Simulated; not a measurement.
# RuF5: from a guess to a relaxed structure

The task: take a trial cell of RuF5 to zero force and stress.

Method: DFT PBE, scalar-relativistic, plane waves, PAW.

## 1. The structure to begin with

Symmetry: P6/mmm, No. 191, hexagonal system. Conventional cell: a = 3.275 Å, b = 3.275 Å, c = 7.597 Å, α = 90.00°, β = 90.00°, γ = 120.00°. Around Ru (site symmetry 6/mmm) lie 8 F at 1.44 to 1.64 Å. Around F (site symmetry mmm) lie 4 F at 1.64 Å and 2 Ru at 1.64 Å. F (site symmetry 6mm) is surrounded by 1 Ru at 1.44 Å.

Coordinates:

```xyz
6
Lattice="3.2747 0.0000 0.0000 -1.6374 2.8360 0.0000 0.0000 0.0000 7.5967" Properties=species:S:1:pos:R:3 pbc="T T T"
Ru    0.0000    0.0000    3.7983
F     1.6374    0.0000    3.7983
F    -0.8187    1.4180    3.7983
F     0.8187    1.4180    3.7983
F     0.0000    0.0000    2.3624
F     0.0000    0.0000    5.2343
```

Recipe of the guess: random cell by space group and Wyckoff sites (P6/mmm, No. 191). The dimensions are guesses.

## 2. Probe: one point on a coarse mesh

input.yaml reads:

```yaml
crystal:
  lattice:
    - [3.27472601, 0.0, 0.0]
    - [-1.637363, 2.83599591, 0.0]
    - [0.0, 0.0, 7.59668946]
  atoms:
    - { symbol: Ru, position: [0.0, 0.0, 0.5], spin: 1.0 }
    - { symbol: F, position: [0.5, 0.0, 0.5] }
    - { symbol: F, position: [0.0, 0.5, 0.5] }
    - { symbol: F, position: [0.5, 0.5, 0.5] }
    - { symbol: F, position: [0.0, 0.0, 0.31097976] }
    - { symbol: F, position: [0.0, 0.0, 0.68902024] }
basis:
  ecutwfc: 420
kpoints:
  mp_grid: { grid: [6, 6, 2] }
hamiltonian:
  xc: pbe
scf:
  occupations: { method: gaussian, width: 0.1 }
  lower_state_search: "off"
output:
  forces: true
  stress: true
  eigenvalues: true
  populations: true
magnetization:
  spin_polarized: true
```

Run with:

```bash
dft run input.yaml --threads 1 --pin off --max-ram 2560MiB --backend cpu --events-out ev --progress --plain --runs-dir out
```

Output (excerpt; [...] marks lines left out):

```text
Warning: RAYON_NUM_THREADS=1 ignored (pool sized by the plan → 1); use --threads N
[...]
Pseudopotentials: kind: paw
Pseudopotential: Ru, paw, valence charge 16, recommended cutoff 420 eV (normal), Ru.paw
Pseudopotential: F, paw, valence charge 7, recommended cutoff 420 eV (normal), F.paw
Functional definition: PBE
[...]
Crystal: 6 atoms, lattice volume = 70.551 Å³
Basis set: ecut = 420 eV, 1393 PW (Γ), exchange–correlation on 48×48×108 points (8 copies of the dense FFT grid, shifted against one another)
Bands: 32, of which v1, the nominal top of the filled ones, is band 26 counted from 1 (25 counted from 0)
Symmetry: 24 space group operations
Space group: P6/mmm (ITA 191), of the structure as read, at distance tolerance 4.1e-5 Å
[...]
  atom   3  F     -0.00000000     0.00000000     0.00000000
  atom   4  F     -0.00000000     0.00000000     0.00000000
  atom   5  F      0.00000000     0.00000000   -45.17725151
  atom   6  F     -0.00000000     0.00000000    45.17725151
[...]
--- Stress (GPa, compression-positive) ---
      281.094637      -0.000000       0.000000
       -0.000000     281.094637      -0.000000
        0.000000      -0.000000     294.617007
  P = ⅓ Tr σ = 285.6021 GPa (2856.021 kbar)
--- Band table (eV; the first three rows and the last of 28) ---
[...]
--- Löwdin populations: 6 sites ---
  site symbol       q [e]    m [muB]
     0     Ru     14.1122     0.7618
     1      F      7.2792     0.0413
     2      F      7.2792     0.0413
     3      F      7.2792     0.0413
     4      F      7.3154     0.2273
     5      F      7.3154     0.2273
  spilling = 0.008220 (of n_electrons = 51.000000)
```

Wall time 7.5 s (1 thread of Arm Neoverse V1, shared host); peak memory 0.34 GiB.

Site by site:

| atom | moment in the atom's sphere (μB) | Löwdin electrons |
| --- | --- | --- |
| Ru1 | 0.46 | 14.11 |
| F2 | 0.02 | 7.28 |
| F3 | 0.02 | 7.28 |
| F4 | 0.02 | 7.28 |
| F5 | 0.14 | 7.32 |
| F6 | 0.14 | 7.32 |

The Löwdin counts miss 0.42 of the 51 electrons, which the atomic orbitals do not span, so they are no charges.

The probe gives pressure 285.6 GPa, largest force 45.18 eV/Å, gap on this mesh none (metal). A cheap, loose relaxation comes first.

(Part 1 of 3 ends here.)
